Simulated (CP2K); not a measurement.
# MNDOD run of Si2H3Cl2OF (SMILES O[SiH2][Si](F)(Cl)Cl)

Aim: the energy difference between two shapes of Si2H3Cl2OF at MNDOD, from 2 runs. 

Program for the calculation: CP2K 2026.2.

3 further runs of the same task are left out: 3 set aside as unsound or not needed.

## 1. The molecule

Si2H3Cl2OF has 9 atoms, charge 0, and is taken as a singlet. SMILES: `O[SiH2][Si](F)(Cl)Cl`. Geometry: relaxed at PBE0-D4/def2-TZVP. This is one conformer, not always the lowest.

Bond lengths: O1–Si2 1.645 Å, Si2–Si3 2.336 Å, Si3–F4 1.588 Å, Si3–Cl5 2.042 Å, Si3–Cl6 2.036 Å, O1–H7 0.958 Å, Si2–H8 1.489 Å, Si2–H9 1.488 Å. Some angles: O1–Si2–Si3 106.4°, Si2–Si3–F4 112.3°, Si2–Si3–Cl5 108.6°, Si2–Si3–Cl6 112.4°, F4–Si3–Cl5 107.1°, F4–Si3–Cl6 107.2°, Cl5–Si3–Cl6 109.1°, O1–Si2–H8 112.5°, O1–Si2–H9 112.7°, Si3–Si2–H8 108.8°.

## 2. Energy and forces at MNDOD

The input, molecule.inp:

```
&FORCE_EVAL
  METHOD QS
  &DFT
    &QS
      METHOD MNDOD
      EPS_DEFAULT 1.0E-10
      &SE
        &COULOMB
          CUTOFF [angstrom] 50
          RC_RANGE [angstrom] 0
        &END COULOMB
        &EXCHANGE
          CUTOFF [angstrom] 50
          RC_RANGE [angstrom] 0
        &END EXCHANGE
      &END SE
    &END QS
    &POISSON
      PERIODIC NONE
      POISSON_SOLVER ANALYTIC
    &END POISSON
    &SCF
      SCF_GUESS ATOMIC
      EPS_SCF 1.0E-07
      MAX_SCF 30
      &OT
        MINIMIZER DIIS
        PRECONDITIONER FULL_ALL
      &END OT
      &OUTER_SCF
        EPS_SCF 1.0E-07
        MAX_SCF 5
      &END OUTER_SCF
    &END SCF
    &PRINT
      &MOMENTS
        PERIODIC F
        REFERENCE COM
        MAX_MOMENT 1
      &END MOMENTS
      &MO_CUBES
        NLUMO 1
        NHOMO -1
        WRITE_CUBE F
      &END MO_CUBES
      &HIRSHFELD OFF
      &END HIRSHFELD
    &END PRINT
  &END DFT
  &SUBSYS
    &CELL
      ABC 13.6 14 13.3
      PERIODIC NONE
    &END CELL
    &COORD
      UNIT bohr
      O      2.4815883    -1.7355245     2.2546322
      Si     0.3938189    -1.8037436    -0.0466762
      Si    -0.9091472     2.3674489    -0.6725535
      F      1.3356584     4.1381223    -1.5849133
      Cl    -3.5918024     2.4167707    -3.4445928
      Cl    -2.3719842     3.9414018     2.5190049
      H      3.2348332    -3.2892573     2.7994403
      H      1.4713408    -2.7882909    -2.4519196
      H     -1.8766870    -3.3342328     0.5954527
    &END COORD
    &TOPOLOGY
      &CENTER_COORDINATES
      &END CENTER_COORDINATES
    &END TOPOLOGY
  &END SUBSYS
  &PRINT
    &FORCES ON
    &END FORCES
  &END PRINT
&END FORCE_EVAL

&GLOBAL
  PROJECT_NAME molecule
  RUN_TYPE ENERGY_FORCE
  PRINT_LEVEL MEDIUM
&END GLOBAL
```

Started as:

```bash
OMP_NUM_THREADS=1 cp2k.psmp molecule.inp > molecule.out
```

Log:

```text
CP2K| version string:                                       CP2K version 2026.2
[...]
 GLOBAL| Method name                                                        CP2K
[...]
 GLOBAL| Run type                                                   ENERGY_FORCE
[...]
                             - Atoms:                                          9
[...]
                             - Spherical basis functions:                     47
[...]
 Number of electrons:                                                         38
[...]
     1 OT DIIS     0.15E+00    0.0     0.25854735       -50.7271572251 -5.07E+01
[...]
    10 OT DIIS     0.15E+00    0.0     0.00000009       -57.0376062861 -4.08E-12
  *** SCF run converged in    10 steps ***
  Core-core repulsion energy [eV]:                           2855.52002520880205
  Core Hamiltonian energy [eV]:                             -2585.47121919727851
  Two-electron integral energy [eV]:                        -3644.24200984323761
  Electronic energy [eV]:                                   -4407.59222411889732
  Total energy [eV]:                                        -1552.07219891009527
  Atomic reference energy [eV]:                              1542.58644964097925
  Heat of formation [kcal/mol]:                              -218.74659207310467
[...]
 SE_DIPOLE| Moment [Debye]         -1.14303008       2.16401619      -1.07992933
 SE_DIPOLE| Derivative [a.u.]       0.00000000       0.00000000       0.00000000
 *** WARNING in qs_scf_post_se.F:140 :: Printing of MO cube files not ***
 *** implemented for Semi-Empirical method.                           ***
 ENERGY| Total FORCE_EVAL ( QS ) energy [hartree]            -57.037606286097784
 FORCES| Atomic forces [hartree/bohr]
 FORCES|   Atom     x               y               z               |f|
 FORCES|      1  3.48348706E-02 -1.48282905E-02  3.48724263E-02   5.14726386E-02
 FORCES|      2 -4.71705048E-02 -8.25975432E-03 -5.06020603E-02   6.96695670E-02
 FORCES|      3 -6.32151605E-02 -6.98798588E-02  2.67797490E-02   9.79617585E-02
 FORCES|      4  8.01041388E-02  6.06657885E-02 -3.15980499E-02   1.05334931E-01
 FORCES|      5 -9.90525316E-03 -1.02448737E-03 -8.94387286E-03   1.33849347E-02
 FORCES|      6 -5.84738788E-03  3.54729174E-03  1.19198625E-02   1.37425742E-02
 FORCES|      7  4.47139906E-03  8.53763990E-03  6.36403593E-03   1.15492709E-02
 FORCES|      8 -1.05594059E-02  8.67065639E-03  1.81978894E-02   2.27561973E-02
 FORCES|      9  1.72873037E-02  1.25710145E-02 -6.98998016E-03   2.24886882E-02
 FORCES| Sum    -8.60422844E-16  1.30451205E-15 -1.08593690E-15
 FORCES| Total atomic force                                       1.90298137E-15
[...]
```

It took 1 s on 1 thread of Intel Xeon 6975P-C (Granite Rapids), shared host; peak memory 0.19 GiB.

## 3. The distorted shape, same level

The input, mol.inp:

```
&GLOBAL
  PROJECT mol
  RUN_TYPE ENERGY_FORCE
  PRINT_LEVEL MEDIUM
&END GLOBAL

&FORCE_EVAL
  METHOD QUICKSTEP
  &DFT
    CHARGE 0
    MULTIPLICITY 1
    &QS
      METHOD MNDOD
      EPS_DEFAULT 1.0E-10
      &SE
        &COULOMB
          CUTOFF [angstrom] 50
          RC_RANGE [angstrom] 0
        &END COULOMB
        &EXCHANGE
          CUTOFF [angstrom] 50
          RC_RANGE [angstrom] 0
        &END EXCHANGE
      &END SE
    &END QS
    &POISSON
      PERIODIC NONE
      POISSON_SOLVER ANALYTIC
    &END POISSON
    &SCF
      SCF_GUESS ATOMIC
      EPS_SCF 1.0E-07
      MAX_SCF 30
      &OT ON
        MINIMIZER DIIS
        PRECONDITIONER FULL_ALL
      &END OT
      &OUTER_SCF
        EPS_SCF 1.0E-07
        MAX_SCF 5
      &END OUTER_SCF
    &END SCF
    &PRINT
      &MOMENTS
        PERIODIC F
        REFERENCE COM
        MAX_MOMENT 1
      &END MOMENTS
      &MO_CUBES
        NLUMO 1
        NHOMO -1
        WRITE_CUBE F
      &END MO_CUBES
      &HIRSHFELD OFF
      &END HIRSHFELD
    &END PRINT
  &END DFT
  &SUBSYS
    ! box in angstrom
    &CELL
      ABC [angstrom] 13.8 14 13.3
      PERIODIC NONE
    &END CELL
    &COORD
      UNIT bohr
      O      2.5890060    -1.7406683     2.4639421
      Si     0.2097672    -2.0838464     0.0775978
      Si    -0.8905826     2.4975660    -0.8225638
      F      0.9673111     3.9516819    -1.4773444
      Cl    -3.5608601     2.6103600    -3.7139052
      Cl    -2.2741361     4.1677834     2.5038134
      H      3.6841288    -3.3568585     2.4680863
      H      1.3852373    -2.9843311    -2.5235138
      H     -1.9647275    -3.3577032     0.8354385
    &END COORD
    &TOPOLOGY
      &CENTER_COORDINATES
      &END CENTER_COORDINATES
    &END TOPOLOGY
  &END SUBSYS
  &PRINT
    &FORCES ON
    &END FORCES
  &END PRINT
&END FORCE_EVAL
```

Started as:

```bash
OMP_NUM_THREADS=1 cp2k.psmp -i mol.inp > mol.out 2>&1
```

Log:

```text
CP2K| version string:                                       CP2K version 2026.2
[...]
 GLOBAL| Method name                                                        CP2K
[...]
 GLOBAL| Run type                                                   ENERGY_FORCE
[...]
                             - Atoms:                                          9
[...]
                             - Spherical basis functions:                     47
[...]
 Number of electrons:                                                         38
[...]
     1 OT DIIS     0.15E+00    0.0     0.25694539       -50.4650784770 -5.05E+01
[...]
     9 OT DIIS     0.15E+00    0.0     0.00000009       -56.8077986597 -4.06E-11
  *** SCF run converged in     9 steps ***
  Core-core repulsion energy [eV]:                           2855.43629832442684
  Core Hamiltonian energy [eV]:                             -2580.74434060497879
  Two-electron integral energy [eV]:                        -3641.02154618694976
  Electronic energy [eV]:                                   -4401.25511369845390
  Total energy [eV]:                                        -1545.81881537402683
  Atomic reference energy [eV]:                              1542.58644964097925
  Heat of formation [kcal/mol]:                               -74.54013050293767
[...]
 SE_DIPOLE| Moment [Debye]         -2.41445704       2.65374353       0.22644420
 SE_DIPOLE| Derivative [a.u.]       0.00000000       0.00000000       0.00000000
 *** WARNING in qs_scf_post_se.F:140 :: Printing of MO cube files not ***
 *** implemented for Semi-Empirical method.                           ***
 ENERGY| Total FORCE_EVAL ( QS ) energy [hartree]            -56.807798659663206
 FORCES| Atomic forces [hartree/bohr]
 FORCES|   Atom     x               y               z               |f|
 FORCES|      1  3.62856213E-03 -7.71153831E-02 -4.24564626E-02   8.81050509E-02
 FORCES|      2  4.03611663E-02  4.71937279E-02 -1.74891510E-02   6.45146658E-02
 FORCES|      3 -5.39839252E-01 -4.57042726E-01  2.06149569E-01   7.36757841E-01
 FORCES|      4  5.71525596E-01  4.34827381E-01 -2.03552298E-01   7.46424743E-01
 FORCES|      5 -1.05007414E-02 -4.71654208E-03 -8.46140386E-04   1.15424128E-02
 FORCES|      6 -1.05252064E-02 -5.96011481E-03  3.63232531E-03   1.26292013E-02
 FORCES|      7 -3.19431390E-02  6.10765908E-02  8.99594653E-03   6.95100074E-02
 FORCES|      8 -2.02577872E-02  1.03183434E-02  4.48890538E-02   5.03177235E-02
 FORCES|      9 -2.44919847E-03 -8.58127735E-03  6.77156859E-04   8.94960533E-03
 FORCES| Sum    -1.13797860E-15 -2.22044605E-16  7.35522754E-16
 FORCES| Total atomic force                                       1.37305966E-15
[...]
```

Run time: 1.1 s. Hardware: 1 thread of Intel Xeon 6975P-C (Granite Rapids), shared host; peak memory 0.19 GiB.

## 4. Outcome

At MNDOD:

| quantity | value |
| --- | --- |
| first shape: total energy | -57.03761 Eh |
| first shape: dipole moment | 2.68 D |
| first shape: heat of formation at this unrelaxed shape | -218.7 kcal/mol |
| first shape: largest force on an atom | 5.417 eV/Å |
| distorted shape: total energy | -56.80780 Eh |
| distorted shape: dipole moment | 3.59 D |
| distorted shape: heat of formation at this unrelaxed shape | -74.5 kcal/mol |
| distorted shape: largest force on an atom | 38.383 eV/Å |
| energy change with the atoms displaced | 6.253 eV |

With the atoms displaced the energy rises by 6.25 eV (144 kcal/mol). The first shape isn't relaxed at this level, so the change isn't measured from a minimum. The largest force (first shape) is 5.42 eV/Å: the shape isn't a stationary point for this species at this level.
